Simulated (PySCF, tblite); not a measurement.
**C₆H₁₂FGaS: geometry, infrared bands and NMR shifts**

What infrared bands and NMR shifts should C₆H₁₂FGaS (`C[C@@]12CC[S@@+](C1)[GaH2-][C@@H]2F`) show?

Computed with tblite 0.8.0 and PySCF 2.14.0, with density-fitted response routines of our own, on a single molecule in the gas phase. Atoms count from 0, in the outputs and in this text.

## Step 1: Starting geometry

21 atoms, charge 0, multiplicity 1; geometry from: force field or distance geometry start.

Bonds of the start (Å): C0–C1 1.52, C1–C2 1.47, C2–C3 1.50, C3–S4 1.81, S4–C5 1.80, S4–Ga6 2.27, Ga6–C7 2.01, C7–F8 1.39, C5–C1 1.52, C7–C1 1.53, C0–H9 1.12, C0–H10 1.12, C0–H11 1.11, C2–H12 1.11, C2–H13 1.12, C3–H14 1.11, C3–H15 1.09, C5–H16 1.09, C5–H17 1.11, Ga6–H18 1.58, Ga6–H19 1.60, C7–H20 1.12.

## Step 2: Relaxing the molecule with GFN2-xTB

Job settings and geometry (Å):

```
{"job": {"kind": "relax", "xc": "GFN2-xTB", "basis": "xTB"}, "charge": 0, "multiplicity": 1}
C     -1.540700    -1.308600     0.572700
C     -0.451200    -0.315500     0.189400
C     -0.831500     0.558900    -0.926500
C     -0.110300     1.873000    -0.884900
S      0.972900     1.713900     0.555600
C     -0.103400     0.536900     1.392700
Ga     2.321700     0.044200    -0.174900
C      0.753000    -1.214800    -0.091300
F      0.568700    -1.874800    -1.304800
H     -1.167400    -1.888300     1.453000
H     -1.644000    -2.010800    -0.293100
H     -2.500700    -0.818100     0.824400
H     -0.766100     0.043200    -1.904600
H     -1.925100     0.797000    -0.820400
H      0.520800     1.983300    -1.790400
H     -0.750100     2.756200    -0.793900
H     -0.945800     1.097100     1.800300
H      0.446300    -0.008900     2.181800
H      2.839700     0.298400    -1.643300
H      3.447400    -0.309800     0.901600
H      0.856800    -1.935300     0.756000
```

Started as:

```console
$ OMP_NUM_THREADS=1 python probes_run.py task.json out
```

This one command runs all jobs of the session in turn.

Log:

```text
step      E/eV     max force
  0    -765.24273    3.029
  1    -765.60459    1.570
  2    -765.75341    0.825
  3    -765.82567    0.608
  4    -765.86519    0.446
  5    -765.88944    0.378
  6    -765.90851    0.318
  7    -765.92738    0.393
  8    -765.94305    0.312
  9    -765.95381    0.225
 10    -765.96078    0.232
 11    -765.96736    0.201
 12    -765.97412    0.181
 13    -765.98076    0.224
 14    -765.98713    0.240
 15    -765.99296    0.174
 16    -765.99815    0.163
 17    -766.00260    0.131
 18    -766.00604    0.168
 19    -766.00872    0.156
 20    -766.01117    0.148
 21    -766.01347    0.154
 22    -766.01545    0.102
 23    -766.01711    0.090
 24    -766.01864    0.093
 25    -766.02017    0.105
 26    -766.02151    0.094
 27    -766.02258    0.069
 28    -766.02358    0.083
 29    -766.02469    0.096
 30    -766.02574    0.087
 31    -766.02652    0.059
 32    -766.02706    0.050
 33    -766.02754    0.055
 34    -766.02804    0.064
 35    -766.02848    0.044
 36    -766.02880    0.051
 37    -766.02907    0.041
 38    -766.02932    0.046
 39    -766.02958    0.052
 40    -766.02987    0.052
 41    -766.03026    0.051
 42    -766.03084    0.081
 43    -766.03156    0.090
 44    -766.03224    0.062
 45    -766.03278    0.060
 46    -766.03329    0.060
 47    -766.03385    0.070
 48    -766.03448    0.065
 49    -766.03511    0.055
 50    -766.03579    0.067
 51    -766.03664    0.085
 52    -766.03781    0.109
 53    -766.03912    0.090
 54    -766.04023    0.076
 55    -766.04109    0.061
 56    -766.04184    0.060
 57    -766.04266    0.087
 58    -766.04356    0.089
 59    -766.04458    0.082
 60    -766.04559    0.074
 61    -766.04632    0.062
 62    -766.04713    0.076
 63    -766.04845    0.091
 64    -766.05005    0.091
 65    -766.05169    0.090
 66    -766.05307    0.083
 67    -766.05441    0.109
 68    -766.05578    0.155
 69    -766.05790    0.161
 70    -766.06100    0.142
 71    -766.06487    0.091
 72    -766.06766    0.117
 73    -766.07114    0.124
 74    -766.07379    0.117
 75    -766.07538    0.063
 76    -766.07617    0.062
 77    -766.07695    0.059
 78    -766.07770    0.071
 79    -766.07829    0.059
 80    -766.07866    0.040
 81    -766.07898    0.042
 82    -766.07930    0.047
 83    -766.07963    0.039
 84    -766.07994    0.030
 85    -766.08023    0.041
 86    -766.08048    0.041
 87    -766.08069    0.032
 88    -766.08086    0.027
 89    -766.08101    0.022
 90    -766.08113    0.028
 91    -766.08123    0.024
 92    -766.08132    0.023
 93    -766.08141    0.024
 94    -766.08154    0.033
 95    -766.08172    0.045
 96    -766.08194    0.042
 97    -766.08214    0.026
 98    -766.08228    0.027
 99    -766.08238    0.025
100    -766.08246    0.022
101    -766.08252    0.016
102    -766.08256    0.013
103    -766.08259    0.012
104    -766.08261    0.010
```

Along the way: (not every step is listed)

```tsv
step	energy from step 0 (eV)	largest force (eV/Å)
0	0.0000	3.0293
1	-0.3619	1.5697
2	-0.5107	0.8251
3	-0.5829	0.6083
4	-0.6225	0.4460
5	-0.6467	0.3785
6	-0.6658	0.3175
7	-0.6846	0.3927
8	-0.7003	0.3123
17	-0.7599	0.1309
26	-0.7788	0.0939
35	-0.7857	0.0443
44	-0.7895	0.0622
53	-0.7964	0.0904
62	-0.8044	0.0758
71	-0.8221	0.0914
80	-0.8359	0.0399
89	-0.8383	0.0223
98	-0.8395	0.0272
99	-0.8396	0.0250
100	-0.8397	0.0222
101	-0.8398	0.0161
102	-0.8398	0.0128
103	-0.8399	0.0122
104	-0.8399	0.0095
```

Close pairs (by a distance rule), those that changed most:

```tsv
bond	before (Å)	after (Å)	change (Å)
S4–Ga6	2.267	2.498	+0.231
C1–C2	1.468	1.533	+0.065
Ga6–C7	2.013	2.053	+0.040
Ga6–H19	1.597	1.564	-0.034
C0–H10	1.120	1.088	-0.032
C2–H13	1.124	1.092	-0.032
C7–F8	1.394	1.424	+0.030
C0–H9	1.118	1.088	-0.030
```

The end geometry stands in the next job.

## Step 3: Harmonic vibrations with GFN2-xTB

Job settings and geometry (Å):

```
{"job": {"kind": "ir", "xc": "GFN2-xTB", "basis": "xTB"}, "charge": 0, "multiplicity": 1}
C     -1.596704    -1.367642     0.684573
C     -0.507076    -0.393909     0.237701
C     -1.024644     0.560392    -0.844048
C      0.019079     1.646684    -1.042427
S      0.854025     1.872794     0.578528
C     -0.096362     0.538328     1.379354
Ga     2.442436     0.059901    -0.077398
C      0.771701    -1.124862    -0.219720
F      0.738041    -1.337050    -1.627518
H     -1.249395    -1.968404     1.522564
H     -1.850680    -2.033566    -0.136863
H     -2.495819    -0.834854     0.989555
H     -1.203332     0.033733    -1.781402
H     -1.965089     0.999611    -0.503744
H      0.777078     1.350047    -1.776571
H     -0.412179     2.601921    -1.334957
H     -0.953397     0.980835     1.887414
H      0.550954     0.041810     2.108481
H      3.032679     0.583543    -1.414584
H      3.382614    -0.053784     1.166905
H      0.777151    -2.138585     0.203686
```

Log:

```text
mode    cm-1     km/mol
  1      71.1      1.95
  2     127.2      1.78
  3     186.2     15.90
  4     189.4      1.93
  5     223.8      0.48
  6     235.4     22.62
  7     255.0      0.25
  8     256.8      2.37
  9     292.6      4.18
 10     384.8     24.05
 11     399.3     18.04
 12     406.9     46.96
 13     447.5      9.93
 14     491.2     39.73
 15     520.8    302.07
 16     537.6     23.00
 17     593.4     37.46
 18     688.2     90.36
 19     706.5    241.67
 20     742.9      2.59
 21     786.5      1.24
 22     848.3      4.48
 23     895.6      3.63
 24     927.6     20.08
 25     943.1     17.26
 26     970.8      3.02
 27     993.1      0.85
 28    1046.3      4.50
 29    1055.4      1.36
 30    1074.7     12.56
 31    1080.9      1.09
 32    1149.5      4.92
 33    1165.5      3.27
 34    1207.9     10.16
 35    1222.2      2.56
 36    1223.1      3.35
 37    1254.9      3.78
 38    1281.3      3.29
 39    1321.1      1.50
 40    1411.1      3.93
 41    1437.3      2.19
 42    1441.1      4.70
 43    1475.8      3.51
 44    1492.8      5.31
 45    1495.6      3.28
 46    1643.0    219.93
 47    1708.4    512.95
 48    2872.2     34.61
 49    2899.4      1.46
 50    2935.2      9.97
 51    2975.4     18.87
 52    2985.3     15.30
 53    3008.5      3.59
 54    3012.5      8.05
 55    3019.9     42.16
 56    3033.8     22.43
 57    3042.5     12.56
```

The strongest bands and the atoms that carry them (share of the mass-weighted mode):

```tsv
cm⁻¹	km/mol	atoms
407	47.0	H19 32 %, H18 26 %, C7 12 %
491	39.7	C7 20 %, C0 11 %, H18 10 %
521	302.1	H18 45 %, H19 42 %
688	90.4	C3 46 %, S4 15 %, H18 12 %, H19 11 %
706	241.7	H18 44 %, H19 30 %, C3 14 %
1643	219.9	H19 82 %, H18 17 %
1708	513.0	H18 82 %, H19 16 %
3020	42.2	H11 90 %
```

## Step 4: NMR shieldings: PBE0/pcSseg-1

Settings changed since step 3:

```diff
@@ -1,2 +1,2 @@
-{"job": {"kind": "ir", "xc": "GFN2-xTB", "basis": "xTB"}, "charge": 0, "multiplicity": 1}
+{"job": {"kind": "nmr", "xc": "PBE0", "basis": "pcSseg-1"}, "charge": 0, "multiplicity": 1}
 C     -1.596704    -1.367642     0.684573
```

Level: GIAO PBE0/pcSseg-1 NMR shielding, non-relativistic, gas phase.

Log:

```text
coarse grid: 79776 points
cycle   1  E = -2657.6093575176  dE =  5.150e-01  |g| = 1.039e+00  |ddm| = 4.324e+00
cycle   2  E = -2657.5436578246  dE =  6.570e-02  |g| = 1.250e+00  |ddm| = 1.410e+00
cycle   3  E = -2657.7104157101  dE = -1.668e-01  |g| = 1.346e-01  |ddm| = 9.379e-01
cycle   4  E = -2657.7128336032  dE = -2.418e-03  |g| = 6.240e-02  |ddm| = 1.547e-01
cycle   5  E = -2657.7133761290  dE = -5.425e-04  |g| = 1.060e-02  |ddm| = 5.380e-02
cycle   6  E = -2657.7133994361  dE = -2.331e-05  |g| = 3.058e-03  |ddm| = 1.653e-02
cycle   7  E = -2657.7134016480  dE = -2.212e-06  |g| = 8.122e-04  |ddm| = 4.086e-03
final grid: 168352 points
cycle   8  E = -2657.7133580328  dE = -1.768e-07  |g| = 1.156e-03  |ddm| = 5.098e-03
cycle   9  E = -2657.7133576643  dE =  3.685e-07  |g| = 1.700e-03  |ddm| = 3.270e-03
cycle  10  E = -2657.7133583446  dE = -6.803e-07  |g| = 1.153e-04  |ddm| = 1.980e-03
cycle  11  E = -2657.7133583469  dE = -2.314e-09  |g| = 2.837e-05  |ddm| = 1.297e-04
cycle  12  E = -2657.7133583470  dE = -1.146e-10  |g| = 7.104e-06  |ddm| = 3.168e-05
converged SCF energy = -2657.7133583470

GIAO shielding tensors (ppm)
atom      isotropic    diamagn.    paramagn.     s11        s22        s33       span
  0 C      161.940     243.291     -81.351    134.133    164.095    187.593     53.460
  1 C      131.876     247.747    -115.871    113.499    135.399    146.731     33.232
  2 C      145.770     246.438    -100.668    114.938    152.176    170.196     55.258
  3 C      144.947     251.656    -106.710    107.541    150.727    176.572     69.031
  4 S      543.946    1055.950    -512.004    271.933    571.387    788.517    516.584
  5 C      132.088     251.769    -119.681     90.680    143.409    162.175     71.496
  6 Ga    1413.680    2636.572   -1222.891   1333.662   1430.432   1476.947    143.284
  7 C       80.436     244.049    -163.613     34.748     67.551    139.008    104.260
  8 F      419.189     476.844     -57.655    344.048    415.816    497.703    153.655
  9 H       30.418      29.707       0.711     25.897     27.769     37.589     11.692
 10 H       29.662      29.346       0.316     25.002     27.368     36.615     11.612
 11 H       30.705      29.744       0.961     25.607     28.410     38.099     12.493
 12 H       28.963      30.696      -1.733     25.393     26.153     35.342      9.949
 13 H       30.247      31.839      -1.592     24.340     29.076     37.326     12.986
 14 H       28.031      29.886      -1.855     23.158     27.093     33.843     10.685
 15 H       28.589      29.458      -0.869     22.666     25.747     37.355     14.689
 16 H       29.128      31.837      -2.709     22.553     27.687     37.145     14.591
 17 H       29.344      31.168      -1.824     25.211     27.080     35.741     10.530
 18 H       27.009      28.523      -1.514     20.574     22.735     37.717     17.143
 19 H       26.825      28.318      -1.492     20.060     21.864     38.551     18.490
 20 H       26.571      31.545      -4.974     24.186     27.254     28.273      4.087
```

Run time: 1.8 min. Hardware: 1 thread of Arm Neoverse N1, shared host; peak memory 1.1 GiB.

The references, computed at this level on geometries of the same kind, shield at (ppm): ¹H TMS 31.72, ¹³C TMS 186.9, ¹⁹F CFCl3 170.9, ³³S CS2 504. Their shielding less the atom's gives the shift. The references are single molecules in the gas phase, so shifts against H2O, NH3, PH3, H3PO4 or CFCl3 are not on the usual liquid scales and can be off by tens of ppm. Atoms listed in one row are averaged.

```tsv
atoms	environment	σ (ppm)	δ (ppm)
C7	sp3 CH bonded to F and Ga	80.4	106.5
C1	quaternary sp3 carbon in a ring	131.9	55.0
C5	sp3 CH2 bonded to S	132.1	54.8
C3	sp3 CH2 bonded to S	144.9	42.0
C2	sp3 CH2 in a ring	145.8	41.2
C0	methyl carbon	161.9	25.0
H20	hydrogen on an sp3 CH bonded to F and Ga	26.57	5.15
H19	hydrogen on a Ga bonded to C, S, in a 5-membered ring	26.83	4.89
H18	hydrogen on a Ga bonded to C, S, in a 5-membered ring	27.01	4.71
H14	hydrogen on an sp3 CH2 bonded to S	28.03	3.69
H15	hydrogen on an sp3 CH2 bonded to S	28.59	3.13
H12	hydrogen on an sp3 CH2 in a ring	28.96	2.75
H16	hydrogen on an sp3 CH2 bonded to S	29.13	2.59
H17	hydrogen on an sp3 CH2 bonded to S	29.34	2.37
H13	hydrogen on an sp3 CH2 in a ring	30.25	1.47
H9, H10, H11	hydrogen on a methyl carbon	30.26	1.46
S4	sulfur bonded to 2 C, Ga, in a 5-membered ring	544	-40
Ga6	Ga bonded to C, S, 2 H, in a 5-membered ring	1414	–
F8	fluorine on an sp3 carbon	419.2	-248.2
```

Charges from the same density, by scheme (e):

```tsv
atoms	Mulliken	IAO	Hirshfeld	ESP fit
C0	-0.11	-0.42	-0.12	-0.61
C1	-0.69	0.03	0.01	0.36
C2	-0.03	-0.26	-0.07	-0.47
C3	-0.30	-0.33	-0.06	0.13
S4	0.00	0.24	0.12	-0.19
C5	-0.17	-0.33	-0.06	0.00
Ga6	0.40	0.31	0.25	0.51
C7	0.02	-0.12	-0.06	-0.18
F8	-0.36	-0.34	-0.13	-0.23
```

Mayer bond orders: C0–C1 1.05, C1–C2 0.97, C2–C3 1.00, C3–S4 0.94, S4–C5 0.95, S4–Ga6 0.37, Ga6–C7 0.70, C7–F8 0.78, C5–C1 0.97, C7–C1 0.89.

Ring of atoms C1, C2, C3, S4, C5: NICS(0) -9.0, NICS(1) -4.7, NICS(1)zz -8.0 ppm (means of both faces).

Ring of atoms C1, S4, C5, Ga6, C7: NICS(0) -7.0, NICS(1) -6.3, NICS(1)zz -4.2 ppm (means of both faces).

## Step 5: Summary of results

| quantity | value |
| --- | --- |
| strongest single infrared mode (GFN2-xTB) | 1708 cm⁻¹, 513 km/mol |
| zero-point energy (GFN2-xTB) | 100.2 kcal/mol |
| ¹³C shifts against TMS (PBE0/pcSseg-1) | 106.5, 55.0, 54.8, 42.0, 41.2, 25.0 ppm |
| ¹H shifts against TMS (PBE0/pcSseg-1, means over atoms taken as alike) | 5.15, 4.89, 4.71, 3.69, 3.13, 2.75, 2.59, 2.37, 1.47, 1.46 ppm |
| ³³S shifts against CS2 (PBE0/pcSseg-1) | -40 ppm |
| ¹⁹F shifts against CFCl3 (PBE0/pcSseg-1) | -248.2 ppm |
| shieldings of Ga (PBE0/pcSseg-1) | Ga6 1413.7 ppm |

In words: Relaxing lowered the energy by 0.840 eV in 104 steps; the close pair that moved most is S4–Ga6, from 2.267 to 2.498 Å. All 57 modes are real, so the xTB geometry is a minimum. The strongest single mode, at 1708 cm⁻¹, moves mainly H18. Unscaled tight-binding wavenumbers are off by several per cent, some by more. Its intensities can rank the bands wrongly. The most deshielded carbon is C7 (sp3 CH bonded to F and Ga), at 106.5 ppm: deshielded by the electronegative neighbour. H20 (hydrogen on an sp3 CH bonded to F and Ga) lies farthest downfield among hydrogen, at 5.15 ppm; its carbon carries F, hence the downfield position. At PBE0/pcSseg-1: The largest span, 517 ppm, is at S4, where the paramagnetic term is -512 ppm. Spin-orbit coupling is left out, which matters for shieldings and couplings at and beside the heavy atoms.
